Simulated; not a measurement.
# Na3HfO: from a guess to a relaxed structure, part 2 of 3

The task: take a trial cell of Na3HfO to zero force and stress.

DFT PBE, scalar-relativistic, plane waves, PAW. The steps go on from the part before.

### Step 3. Coarse relaxation

input.yaml reads:

```yaml
crystal:
  lattice:
    - [4.95338227, 0.0, 0.0]
    - [-2.47669114, 4.28975488, 0.0]
    - [0.0, 0.0, 4.63937908]
  atoms:
    - { symbol: Na, position: [0.5, 0.0, 0.87912954] }
    - { symbol: Na, position: [0.0, 0.5, 0.87912954] }
    - { symbol: Na, position: [0.5, 0.5, 0.87912954] }
    - { symbol: Hf, position: [0.0, 0.0, 0.62399599] }
    - { symbol: O, position: [0.0, 0.0, 0.94204824] }
basis:
  ecutwfc: 420
kpoints:
  mp_grid: { grid: [6, 6, 4] }
hamiltonian:
  xc: pbe
scf:
  occupations: { method: gaussian, width: 0.1 }
  lower_state_search: "off"
output:
  forces: true
  stress: true
  eigenvalues: true
relax:
  adjacent_minimum: "off"
  f_tol: 0.04
  max_steps: 70
  cell: { stress_tol: 0.4 }
```

Started as:

```
dft run input.yaml --threads 1 --pin off --max-ram 2560MiB --backend cpu --events-out ev --progress --plain --runs-dir out
```

Output:

```text
Warning: RAYON_NUM_THREADS=1 ignored (pool sized by the plan → 1); use --threads N
Engine: dft, aarch64-unknown-linux-gnu
Pseudopotentials: kind: paw
Pseudopotential: Na, paw, valence charge 9, recommended cutoff 420 eV (normal), Na.paw
Pseudopotential: Hf, paw, valence charge 26, recommended cutoff 420 eV (normal), Hf.paw
Pseudopotential: O, paw, valence charge 6, recommended cutoff 420 eV (normal), O.paw
Functional definition: PBE
  parameter kappa = 0.804
  parameter beta = 0.06672455060314922
  exchange = pbe_x(kappa = kappa, mu = beta*pi^2/3)
  correlation = pbe_c(beta = beta)
Crystal: 5 atoms, lattice volume = 98.581 Å³
Basis set: ecut = 420 eV, 1929 PW (Γ), exchange–correlation on 72×72×64 points (8 copies of the dense FFT grid, shifted against one another)
Bands: 36, of which v1, the nominal top of the filled ones, is band 30 counted from 1 (29 counted from 0)
Symmetry: 12 space group operations
Space group: P6mm (ITA 183), of the structure as read, at distance tolerance 4.6e-5 Å
k-points: 21 of 144 (time reversal used)
Non-local potential: Na, projectors of the file, l = 0: 3, l = 1: 2, l = 2: 1
Non-local potential: Hf, projectors of the file, l = 0: 3, l = 1: 2, l = 2: 2, l = 3: 3
Non-local potential: O, projectors of the file, l = 0: 2, l = 1: 2, l = 2: 1
PAW form: soft (Blöchl's): semilocal exchange-correlation on the pseudo side does not see the compensation charge
PAW one-centre angular grid: Na, 110 points (default); XC on 64 Gauss nodes
PAW one-centre angular grid: Hf, 590 points (default); XC on 64 Gauss nodes
PAW one-centre angular grid: O, 110 points (default); XC on 64 Gauss nodes
Initial density: superposition of atomic densities (neutral atoms: chi_scale 0, normalization atom), corrected by the library's trained network
Initial wavefunctions: pseudopotential atomic-orbital guess
Functional: x = pbe(κ = 0.804, μ = 0.2195149727645171), c = pbe(β = 0.06672455060314922)
SCF iter   1: F=—  HF=-20738.739094 eV  |F-HF|=—  |Δ(HF+E_count)|=         —  Δρ=1.87e-2  dr2=4.69e-1  ethr=1.77e-3  ⟨swp⟩=5.9  Hψ=3013  notcnv=0  defer=1
preconditioner: auto → LDOS  [metal: Δε(μ)=0.057 eV  Ē_g=11.868 eV  σ=0.100 eV  W_gap=0.31  n_scr=20 (ndim 8)  ℏωp=18.7 eV  f_vac=0.017  D(μ)=2.91/eV (n_scr^D=20)  β→1.0]
SCF iter   2: F=—  HF=-20738.652920 eV  |F-HF|=—  |Δ(HF+E_count)|=   8.62e-2  Δρ=1.43e-2  dr2=1.44e-1  ethr=7.96e-4  ⟨swp⟩=2.7  Hψ=1584  notcnv=0  defer=28
SCF iter   3: F=—  HF=-20738.624506 eV  |F-HF|=—  |Δ(HF+E_count)|=   2.84e-2  Δρ=4.66e-3  dr2=2.08e-2  ethr=2.44e-4  ⟨swp⟩=2.0  Hψ=1548  notcnv=0  defer=27
SCF iter   4: F=—  HF=-20738.621532 eV  |F-HF|=—  |Δ(HF+E_count)|=   2.97e-3  Δρ=1.44e-3  dr2=2.89e-3  ethr=3.52e-5  ⟨swp⟩=2.0  Hψ=1088  notcnv=0  defer=27
SCF iter   5: F=—  HF=-20738.620752 eV  |F-HF|=—  |Δ(HF+E_count)|=   7.81e-4  Δρ=5.00e-4  dr2=3.90e-4  ethr=4.89e-6  ⟨swp⟩=2.0  Hψ=1269  notcnv=0  defer=27
SCF iter   6: F=—  HF=-20738.620756 eV  |F-HF|=—  |Δ(HF+E_count)|=   3.95e-6  Δρ=1.49e-4  dr2=1.22e-5  ethr=6.61e-7  ⟨swp⟩=2.0  Hψ=1273  notcnv=0  defer=27
SCF iter   7: F=—  HF=-20738.620589 eV  |F-HF|=—  |Δ(HF+E_count)|=   1.67e-4  Δρ=7.43e-5  dr2=6.96e-6  ethr=2.07e-8  ⟨swp⟩=2.0  Hψ=1366  notcnv=0  defer=27
SCF iter   8: F=—  HF=-20738.620589 eV  |F-HF|=—  |Δ(HF+E_count)|=   1.35e-8  Δρ=1.95e-5  dr2=5.00e-7  ethr=1.18e-8  ⟨swp⟩=2.0  Hψ=1237  notcnv=0  defer=27
SCF iter   9: F=-20738.620589 eV  HF=-20738.620589 eV  |F-HF|=3.13e-10  |Δ(HF+E_count)|=   1.22e-7  Δρ=3.44e-6  dr2=1.70e-8  ethr=1.69e-10  ⟨swp⟩=9.6  Hψ=3313  notcnv=0
SCF 1 converged in 9 iterations: F = -20738.620589 eV  dr2 = 1.70e-8
relax step   1: F+E_penalty+E_count = -20738.62058892 eV  Δ(F+E_penalty+E_count) = +0.000e0 eV  max|allowed force component| = 3.348e1 eV/Å  Δτ_max = 0.0000 Å  P = +42.767 GPa  Ω = 98.581 Å³  (9 SCF iters, dr2 threshold 1.00e-7 eV, accepted)
Crystal: 5 atoms, lattice volume = 104.704 Å³
Basis set: ecut = 420 eV, 2085 PW (Γ), exchange–correlation on 72×72×64 points (8 copies of the dense FFT grid, shifted against one another)
Initial density: handed on by an earlier stage of this run
Initial wavefunctions: those handed on with the density
iter 1 solved again at ethr=2.08e-3 eV; its pass at ethr=3.10e-3 eV (dr2=1.23e0 eV) is discarded
SCF iter   1: F=—  HF=-20744.179241 eV  |F-HF|=—  |Δ(HF+E_count)|=         —  Δρ=3.29e-2  dr2=1.22e0  ethr=2.08e-3  ⟨swp⟩=1.0  Hψ=3540  notcnv=0
preconditioner: auto → Resta (q_TF=auto, 2.480 Å⁻¹)  ε∞=3.9  [insulator: Δε(μ)=0.105 eV  Ē_g=10.565 eV  σ=0.100 eV  W_gap=0.51  n_scr=26 (ndim 8)  ℏωp=18.1 eV  f_vac=0.000  D(μ)=2.54/eV (n_scr^D=20)  ε∞_Penn≈3.9]
SCF iter   2: F=—  HF=-20743.940410 eV  |F-HF|=—  |Δ(HF+E_count)|=   2.39e-1  Δρ=1.41e-2  dr2=1.89e-1  ethr=2.07e-3  ⟨swp⟩=2.0  Hψ=1009  notcnv=0
preconditioner: auto → Kerker (q_TF=auto, 2.480 Å⁻¹)  [metal: Δε(μ)=0.016 eV  Ē_g=11.016 eV  σ=0.100 eV  W_gap=0.09  n_scr=26 (ndim 8)  ℏωp=18.1 eV  f_vac=0.000  D(μ)=2.96/eV (n_scr^D=20)]
SCF iter   3: F=—  HF=-20743.912177 eV  |F-HF|=—  |Δ(HF+E_count)|=   2.82e-2  Δρ=4.14e-3  dr2=1.47e-2  ethr=3.21e-4  ⟨swp⟩=2.0  Hψ=1306  notcnv=0  defer=23
SCF iter   4: F=—  HF=-20743.896615 eV  |F-HF|=—  |Δ(HF+E_count)|=   1.56e-2  Δρ=2.45e-3  dr2=5.84e-3  ethr=2.49e-5  ⟨swp⟩=2.0  Hψ=1361  notcnv=0  defer=23
SCF iter   5: F=—  HF=-20743.897012 eV  |F-HF|=—  |Δ(HF+E_count)|=   3.97e-4  Δρ=7.04e-4  dr2=6.63e-4  ethr=9.89e-6  ⟨swp⟩=2.0  Hψ=1350  notcnv=0  defer=23
SCF iter   6: F=—  HF=-20743.897006 eV  |F-HF|=—  |Δ(HF+E_count)|=   5.98e-6  Δρ=2.73e-4  dr2=1.03e-4  ethr=1.12e-6  ⟨swp⟩=2.0  Hψ=802  notcnv=0  defer=23
SCF iter   7: F=—  HF=-20743.897129 eV  |F-HF|=—  |Δ(HF+E_count)|=   1.23e-4  Δρ=7.44e-5  dr2=1.14e-5  ethr=1.74e-7  ⟨swp⟩=2.0  Hψ=1359  notcnv=0  defer=23
SCF iter   8: F=—  HF=-20743.897127 eV  |F-HF|=—  |Δ(HF+E_count)|=   2.27e-6  Δρ=2.56e-5  dr2=1.65e-6  ethr=1.93e-8  ⟨swp⟩=2.0  Hψ=995  notcnv=0  defer=23
SCF iter   9: F=-20743.897126 eV  HF=-20743.897127 eV  |F-HF|=2.63e-7  |Δ(HF+E_count)|=   2.18e-7  Δρ=1.29e-5  dr2=2.93e-7  ethr=8.47e-10  ⟨swp⟩=9.9  Hψ=3647  notcnv=0
SCF 2 converged in 9 iterations: F = -20743.897126 eV  dr2 = 2.93e-7
relax step   2: F+E_penalty+E_count = -20743.89712644 eV  Δ(F+E_penalty+E_count) = -5.277e0 eV  max|allowed force component| = 8.883e0 eV/Å  Δτ_max = 0.1994 Å  P = +16.206 GPa  Ω = 104.704 Å³  energy of the carried Pulay correction = -1.618e-2 eV  (9 SCF iters, dr2 threshold 5.00e-7 eV, accepted)
Crystal: 5 atoms, lattice volume = 111.058 Å³
Basis set: ecut = 420 eV, 2193 PW (Γ), exchange–correlation on 72×72×64 points (8 copies of the dense FFT grid, shifted against one another)
iter 1 solved again at ethr=1.98e-3 eV; its pass at ethr=3.10e-3 eV (dr2=1.17e0 eV) is discarded
SCF iter   1: F=—  HF=-20745.625627 eV  |F-HF|=—  |Δ(HF+E_count)|=         —  Δρ=2.82e-2  dr2=1.16e0  ethr=1.98e-3  ⟨swp⟩=1.0  Hψ=3725  notcnv=0
preconditioner: auto → Kerker (q_TF=auto, 2.455 Å⁻¹)  [metal: Δε(μ)=0.040 eV  Ē_g=10.669 eV  σ=0.100 eV  W_gap=0.22  n_scr=26 (ndim 8)  ℏωp=17.6 eV  f_vac=0.000  D(μ)=3.43/eV (n_scr^D=20)]
SCF iter   2: F=—  HF=-20745.417707 eV  |F-HF|=—  |Δ(HF+E_count)|=   2.08e-1  Δρ=1.31e-2  dr2=3.45e-1  ethr=1.97e-3  ⟨swp⟩=3.0  Hψ=1081  notcnv=0
SCF iter   3: F=—  HF=-20745.348456 eV  |F-HF|=—  |Δ(HF+E_count)|=   6.93e-2  Δρ=5.85e-3  dr2=5.41e-2  ethr=5.85e-4  ⟨swp⟩=3.0  Hψ=1382  notcnv=0  defer=27
SCF iter   4: F=—  HF=-20745.335715 eV  |F-HF|=—  |Δ(HF+E_count)|=   1.27e-2  Δρ=2.21e-3  dr2=1.38e-2  ethr=9.18e-5  ⟨swp⟩=2.0  Hψ=1420  notcnv=0  defer=27
SCF iter   5: F=—  HF=-20745.332405 eV  |F-HF|=—  |Δ(HF+E_count)|=   3.31e-3  Δρ=1.07e-3  dr2=2.53e-3  ethr=2.34e-5  ⟨swp⟩=2.0  Hψ=998  notcnv=0  defer=27
SCF iter   6: F=—  HF=-20745.331762 eV  |F-HF|=—  |Δ(HF+E_count)|=   6.43e-4  Δρ=4.51e-4  dr2=2.61e-4  ethr=4.29e-6  ⟨swp⟩=2.0  Hψ=1075  notcnv=0  defer=27
SCF iter   7: F=—  HF=-20745.331815 eV  |F-HF|=—  |Δ(HF+E_count)|=   5.28e-5  Δρ=2.15e-4  dr2=6.61e-5  ethr=4.42e-7  ⟨swp⟩=2.0  Hψ=1370  notcnv=0  defer=27
SCF iter   8: F=—  HF=-20745.331808 eV  |F-HF|=—  |Δ(HF+E_count)|=   6.73e-6  Δρ=4.88e-5  dr2=4.08e-6  ethr=1.12e-7  ⟨swp⟩=2.0  Hψ=1013  notcnv=0  defer=27
SCF iter   9: F=—  HF=-20745.331809 eV  |F-HF|=—  |Δ(HF+E_count)|=   7.51e-7  Δρ=2.20e-5  dr2=5.38e-7  ethr=6.92e-9  ⟨swp⟩=2.0  Hψ=1349  notcnv=0  defer=27
SCF iter  10: F=-20745.331809 eV  HF=-20745.331809 eV  |F-HF|=5.21e-8  |Δ(HF+E_count)|=   6.13e-8  Δρ=9.03e-6  dr2=7.28e-8  ethr=8.47e-10  ⟨swp⟩=10.8  Hψ=3571  notcnv=0
SCF 3 converged in 10 iterations: F = -20745.331809 eV  dr2 = 7.28e-8
relax step   3: F+E_penalty+E_count = -20745.33180913 eV  Δ(F+E_penalty+E_count) = -1.435e0 eV  max|allowed force component| = 4.622e0 eV/Å  Δτ_max = 0.1946 Å  P = +7.780 GPa  Ω = 111.058 Å³  energy of the carried Pulay correction = -3.198e-2 eV  (10 SCF iters, dr2 threshold 5.00e-7 eV, accepted)
[... from here on, the SCF cycles and remarks between the steps are left out ...]
relax step   4: F+E_penalty+E_count = -20746.30728020 eV  Δ(F+E_penalty+E_count) = -9.755e-1 eV  max|allowed force component| = 2.841e0 eV/Å  Δτ_max = 0.1744 Å  P = +3.585 GPa  Ω = 113.729 Å³  energy of the carried Pulay correction = -3.834e-2 eV  (9 SCF iters, dr2 threshold 5.00e-7 eV, accepted)
relax step   5: F+E_penalty+E_count = -20746.95274673 eV  Δ(F+E_penalty+E_count) = -6.455e-1 eV  max|allowed force component| = 2.370e0 eV/Å  Δτ_max = 0.1154 Å  P = +2.497 GPa  Ω = 114.098 Å³  energy of the carried Pulay correction = -3.921e-2 eV  (8 SCF iters, dr2 threshold 5.00e-7 eV, accepted)
relax step   6: F+E_penalty+E_count = -20747.36559572 eV  Δ(F+E_penalty+E_count) = -4.128e-1 eV  max|allowed force component| = 1.263e0 eV/Å  Δτ_max = 0.1460 Å  P = +0.526 GPa  Ω = 119.890 Å³  energy of the carried Pulay correction = -5.243e-2 eV  (9 SCF iters, dr2 threshold 5.00e-7 eV, accepted)
relax step   7: F+E_penalty+E_count = -20747.43524132 eV  Δ(F+E_penalty+E_count) = -6.965e-2 eV  max|allowed force component| = 2.109e-2 eV/Å  Δτ_max = 0.1550 Å  P = +0.241 GPa  Ω = 121.519 Å³  energy of the carried Pulay correction = -5.602e-2 eV  (9 SCF iters, dr2 threshold 5.00e-7 eV, accepted)
relax step   8: F+E_penalty+E_count = -20747.43994777 eV  Δ(F+E_penalty+E_count) = -4.706e-3 eV  max|allowed force component| = 3.056e-3 eV/Å  Δτ_max = 0.0083 Å  P = -0.032 GPa  Ω = 121.302 Å³  energy of the carried Pulay correction = -5.555e-2 eV  (7 SCF iters, dr2 threshold 5.00e-7 eV, accepted)
relax step   9: F+E_penalty+E_count = -20747.72685320 eV  Δ(F+E_penalty+E_count) = -2.869e-1 eV  max|allowed force component| = 3.020e-3 eV/Å  Δτ_max = 0.0000 Å  P = +2.467 GPa  Ω = 121.302 Å³  stress off target by 3.66e0 GPa  SCF on the basis re-selected at this cell (its energy is not comparable with the rows above)  (10 SCF iters)
relax step  10: F+E_penalty+E_count = -20747.89480488 eV  Δ(F+E_penalty+E_count) = -1.680e-1 eV  max|allowed force component| = 3.423e-3 eV/Å  Δτ_max = 0.0006 Å  P = +0.860 GPa  Ω = 131.771 Å³  energy of the carried Pulay correction = -9.644e-3 eV  (9 SCF iters, dr2 threshold 5.00e-7 eV, accepted)
relax step  11: F+E_penalty+E_count = -20747.97513137 eV  Δ(F+E_penalty+E_count) = -8.033e-2 eV  max|allowed force component| = 4.812e-2 eV/Å  Δτ_max = 0.0016 Å  P = +0.770 GPa  Ω = 140.422 Å³  energy of the carried Pulay correction = -2.177e-2 eV  (9 SCF iters, dr2 threshold 5.00e-7 eV, accepted)
relax step  12: F+E_penalty+E_count = -20747.98039599 eV  Δ(F+E_penalty+E_count) = -5.265e-3 eV  max|allowed force component| = 3.865e-2 eV/Å  Δτ_max = 0.0066 Å  P = -0.056 GPa  Ω = 146.659 Å³  energy of the carried Pulay correction = -3.000e-2 eV  (8 SCF iters, dr2 threshold 5.00e-7 eV, accepted)
relax step  13: F+E_penalty+E_count = -20748.04113077 eV  Δ(F+E_penalty+E_count) = -6.073e-2 eV  max|allowed force component| = 3.822e-2 eV/Å  Δτ_max = 0.0000 Å  P = +0.397 GPa  Ω = 146.659 Å³  stress off target by 5.53e-1 GPa  SCF on the basis re-selected at this cell (its energy is not comparable with the rows above)  (8 SCF iters)
relax step  14: F+E_penalty+E_count = -20748.04848829 eV  Δ(F+E_penalty+E_count) = -7.358e-3 eV  max|allowed force component| = 1.473e-2 eV/Å  Δτ_max = 0.0032 Å  P = +0.193 GPa  Ω = 150.758 Å³  energy of the carried Pulay correction = -2.501e-3 eV  (8 SCF iters, dr2 threshold 5.00e-7 eV, accepted)
iter 1 solved again at ethr=6.82e-8 eV; its pass at ethr=3.10e-3 eV (dr2=4.03e-5 eV) is discarded
SCF iter   1: F=—  HF=-20748.048608 eV  |F-HF|=—  |Δ(HF+E_count)|=         —  Δρ=3.59e-4  dr2=6.85e-6  ethr=6.82e-8  ⟨swp⟩=3.1  Hψ=4510  notcnv=0
preconditioner: auto → Kerker (q_TF=auto, 2.333 Å⁻¹)  [metal: Δε(μ)=0.070 eV  Ē_g=10.664 eV  σ=0.100 eV  W_gap=0.34  n_scr=32 (ndim 8)  ℏωp=15.1 eV  f_vac=0.000  D(μ)=3.29/eV (n_scr^D=26)]
SCF iter   2: F=—  HF=-20748.050446 eV  |F-HF|=—  |Δ(HF+E_count)|=   1.84e-3  Δρ=1.81e-4  dr2=2.25e-6  ethr=1.16e-8  ⟨swp⟩=2.3  Hψ=1387  notcnv=0
SCF iter   3: F=—  HF=-20748.051001 eV  |F-HF|=—  |Δ(HF+E_count)|=   5.55e-4  Δρ=7.63e-5  dr2=3.06e-7  ethr=3.82e-9  ⟨swp⟩=2.0  Hψ=1233  notcnv=0
SCF iter   4: F=—  HF=-20748.051116 eV  |F-HF|=—  |Δ(HF+E_count)|=   1.15e-4  Δρ=3.88e-6  dr2=5.70e-8  ethr=5.19e-10  ⟨swp⟩=2.0  Hψ=1367  notcnv=0
SCF iter   5: F=—  HF=-20748.051116 eV  |F-HF|=—  |Δ(HF+E_count)|=   5.19e-9  Δρ=2.27e-6  dr2=2.01e-8  ethr=9.67e-11  ⟨swp⟩=2.0  Hψ=945  notcnv=0
SCF iter   6: F=—  HF=-20748.051116 eV  |F-HF|=—  |Δ(HF+E_count)|=   3.61e-9  Δρ=1.18e-6  dr2=4.57e-9  ethr=3.41e-11  ⟨swp⟩=2.0  Hψ=1016  notcnv=0
SCF iter   7: F=-20748.051116 eV  HF=-20748.051116 eV  |F-HF|=2.10e-9  |Δ(HF+E_count)|=   3.18e-9  Δρ=6.18e-7  dr2=7.83e-10  ethr=5.42e-12  ⟨swp⟩=4.1  Hψ=2456  notcnv=0
SCF 15 converged in 7 iterations: F = -20748.051116 eV  dr2 = 7.83e-10
relax step  15: F+E_penalty+E_count = -20748.05111576 eV  Δ(F+E_penalty+E_count) = -2.627e-3 eV  max|allowed force component| = 1.470e-2 eV/Å  Δτ_max = 0.0000 Å  P = +0.196 GPa  Ω = 150.758 Å³  stress off target by 2.03e-1 GPa  SCF on the basis re-selected at this cell (its energy is not comparable with the rows above)  (7 SCF iters)
basis re-selected at this cell: Δ(F+E_penalty+E_count) = -2.627e-3 eV, ΔP = +0.003 GPa vs the last step (what re-selecting the basis moved, of the pressure what is left beyond the Pulay correction that the steps carried, after the strain that the cell walked since its last selection, with what the two solves' SCF thresholds leave and, on support functions, any second-order correction that the steps lacked; it is no measure of the basis error at this ecutwfc). This SCF's stress stands 2.03e-1 GPa from its target on what of the cell is left free (relax.cell.stress_tol is 4.00e-1 GPa) and its largest allowed force component is 1.47e-2 eV/Å (relax.f_tol is 4.00e-2 eV/Å): within both
SCF converged after 7 iterations
Free energy (F): -20748.051116 eV
Harris-Foulkes:  -20748.051116 eV  (|F-HF|=2.10e-9)
Internal energy: -20748.034655 eV  (E = F + TS)
E sigma→0 (E₀):  -20748.042885 eV
Entropy (-TS):   -0.016461 eV (-3.292 meV/atom)
Fermi energy:    4.581618 eV
--- Per-component energies (eV) ---
  E_band       = -1081.787806
  E_kinetic    = 955.140907
  E_local      = -13295.970118  (includes V_loc(G=0)·N_el)
  E_nonlocal   = -850.075098
  E_hartree    = 5673.667023
  E_xc         = -486.601704
  E_vxc        = -504.846786  (∫ρ·V_xc dr)
  E_paw        = -7875.377747  (= ΣΔE_a)
  E_vpaw       = 1266.625711  (= ΣTr[D̂ρ^β])
  E_aug_tail   = 0.002297  (compensation charges beyond the density's cutoff)
  E_ewald      = -4868.820215
  E_smearing   = -0.016461  (= −TS)
  E_closure    = -0.000000  (closes the sum)
  Σ components = -20748.051116   (vs F -20748.051116, Δ=0.00e0)
--- Forces (eV/Å), atoms counted from 1 ---
  atom   1  Na     0.00000000    -0.00000000    -0.00073543
  atom   2  Na     0.00000000     0.00000000    -0.00073543
  atom   3  Na     0.00000000     0.00000000    -0.00073543
  atom   4  Hf    -0.00000000     0.00000000     0.01470799
  atom   5  O      0.00000000     0.00000000    -0.01246451
  max |Σ_I F_I| component: 3.72e-5 eV/Å
--- Stress (GPa, compression-positive) ---
        0.202501       0.000000       0.000000
        0.000000       0.202501       0.000000
        0.000000      -0.000000       0.183046
  P = ⅓ Tr σ = 0.1960 GPa (1.960 kbar)
--- Band table (eV; the first three rows and the last of 21) ---
  k-point 0: bands = ["-58.8206", "-48.5115", "-48.5070", "-48.5070", "-27.5207", "-27.5141", "-27.5141", "-20.4997", "-20.4566", "-20.4566", "-20.4167", "-20.4167", "-20.4129", "-20.4019", "-20.3933", "-20.3933", "-15.3884", "-8.8211", "-8.8210", "-8.7211", "-8.7211", "-8.6895", "-8.6547", "-8.6547", "-0.1395", "-0.1395", "0.8644", "1.0299", "4.2337", "4.2337", "5.5833", "5.7682", "5.7682", "6.0189", "6.3533", "6.3533"]
  k-point 1: bands = ["-58.8200", "-48.5114", "-48.5068", "-48.5068", "-27.6456", "-27.5099", "-27.5099", "-20.4990", "-20.4560", "-20.4560", "-20.4164", "-20.4164", "-20.4125", "-20.4077", "-20.3984", "-20.3984", "-14.6981", "-8.8211", "-8.8209", "-8.7216", "-8.7216", "-8.6421", "-8.6421", "-8.6146", "-1.2809", "-0.6819", "-0.6819", "1.5828", "4.5722", "4.5722", "5.7602", "6.1365", "6.5042", "6.5042", "7.1547", "7.1547"]
  k-point 2: bands = ["-58.8193", "-48.5112", "-48.5067", "-48.5067", "-27.7648", "-27.5057", "-27.5057", "-20.4982", "-20.4555", "-20.4555", "-20.4160", "-20.4160", "-20.4135", "-20.4121", "-20.4035", "-20.4035", "-13.9096", "-8.8210", "-8.8209", "-8.7222", "-8.7222", "-8.6292", "-8.6292", "-8.4713", "-3.2103", "-1.1195", "-1.1195", "2.6490", "4.2541", "4.9997", "4.9997", "7.2559", "7.2559", "7.5589", "7.7658", "8.0644"]
  k-point 20: bands = ["-58.8193", "-48.5089", "-48.5089", "-48.5067", "-27.7648", "-27.5057", "-27.5057", "-20.4669", "-20.4669", "-20.4406", "-20.4310", "-20.4241", "-20.4241", "-20.4084", "-20.4084", "-20.4035", "-13.9086", "-8.8211", "-8.8209", "-8.7222", "-8.7222", "-8.6292", "-8.6292", "-8.4711", "-3.2092", "-1.1491", "-1.1491", "3.3991", "4.6778", "4.6778", "5.6605", "5.6605", "5.7196", "5.7196", "6.5795", "8.5062"]
--- Relaxed structure (12 steps of the walk, 12 accepted, 3 SCFs on fresh bases) ---
  F+E_penalty+E_count = -20748.05111576 eV   max|allowed force component| = 1.470e-2 eV/Å   (the final SCF, on the basis selected at the relaxed cell)
  cell:  # Å, volume = 150.7581 Å³
    - [6.659407911932794, 3.880995851893122e-9, -1.1702729691992766e-33]
    - [-3.3297039593274373, 5.767216423956386, 2.731287298039192e-33]
    - [-2.5144834490359463e-33, 1.7407937919004088e-33, 3.9253541964825525]
  atoms:
    - { symbol: Na, position: [0.5, -2.8409247120154177e-34, 0.941192904427407] }
    - { symbol: Na, position: [2.133328027274376e-34, 0.5000000000000001, 0.941192904427407] }
    - { symbol: Na, position: [0.5, 0.5, 0.941192904427407] }
    - { symbol: Hf, position: [4.747005268097628e-34, 2.1954481380787066e-34, 0.43982414763616645] }
    - { symbol: O, position: [-4.401145429554207e-35, -1.8849013480347363e-34, 0.9400299890816124] }
```

Wall time 2.8 min (1 thread of Arm Neoverse V1, shared host); peak memory 0.4 GiB.

The steps of the relaxation:

```csv
step,E - E(step 1) (eV/cell),largest force component (eV/Å),pressure (GPa),volume (Å³)
1,0.0000,33.4767,42.77,98.58
2,-5.2765,8.8831,16.21,104.70
3,-6.7112,4.6219,7.78,111.06
4,-7.6867,2.8407,3.59,113.73
5,-8.3322,2.3699,2.50,114.10
6,-8.7450,1.2628,0.53,119.89
7,-8.8147,0.0211,0.24,121.52
8,-8.8194,0.0031,-0.03,121.30
9,-9.1063,0.0030,2.47,121.30
10,-9.2742,0.0034,0.86,131.77
11,-9.3545,0.0481,0.77,140.42
12,-9.3598,0.0387,-0.06,146.66
13,-9.4205,0.0382,0.40,146.66
14,-9.4279,0.0147,0.19,150.76
15,-9.4305,0.0147,0.20,150.76
```

Step 1 is the start. Steps 9, 13, 15 each repeat the geometry before them on a plane-wave basis chosen anew, so the energy can jump there without any move.

|  | before | after | change |
| --- | --- | --- | --- |
| a (Å) | 4.953 | 6.659 | +34.4 % |
| b (Å) | 4.953 | 6.659 | +34.4 % |
| c (Å) | 4.639 | 3.925 | -15.4 % |
| volume (Å³/atom) | 19.72 | 30.15 | +52.9 % |
| shortest distance (Å) | 1.476 | 1.962 | +33.0 % |
| space group (0.01 Å) | P6mm | P6mm | same |

The run keeps the 12 symmetry operations of the start, so it could not have lowered the symmetry.

[end of part 2 of 3]
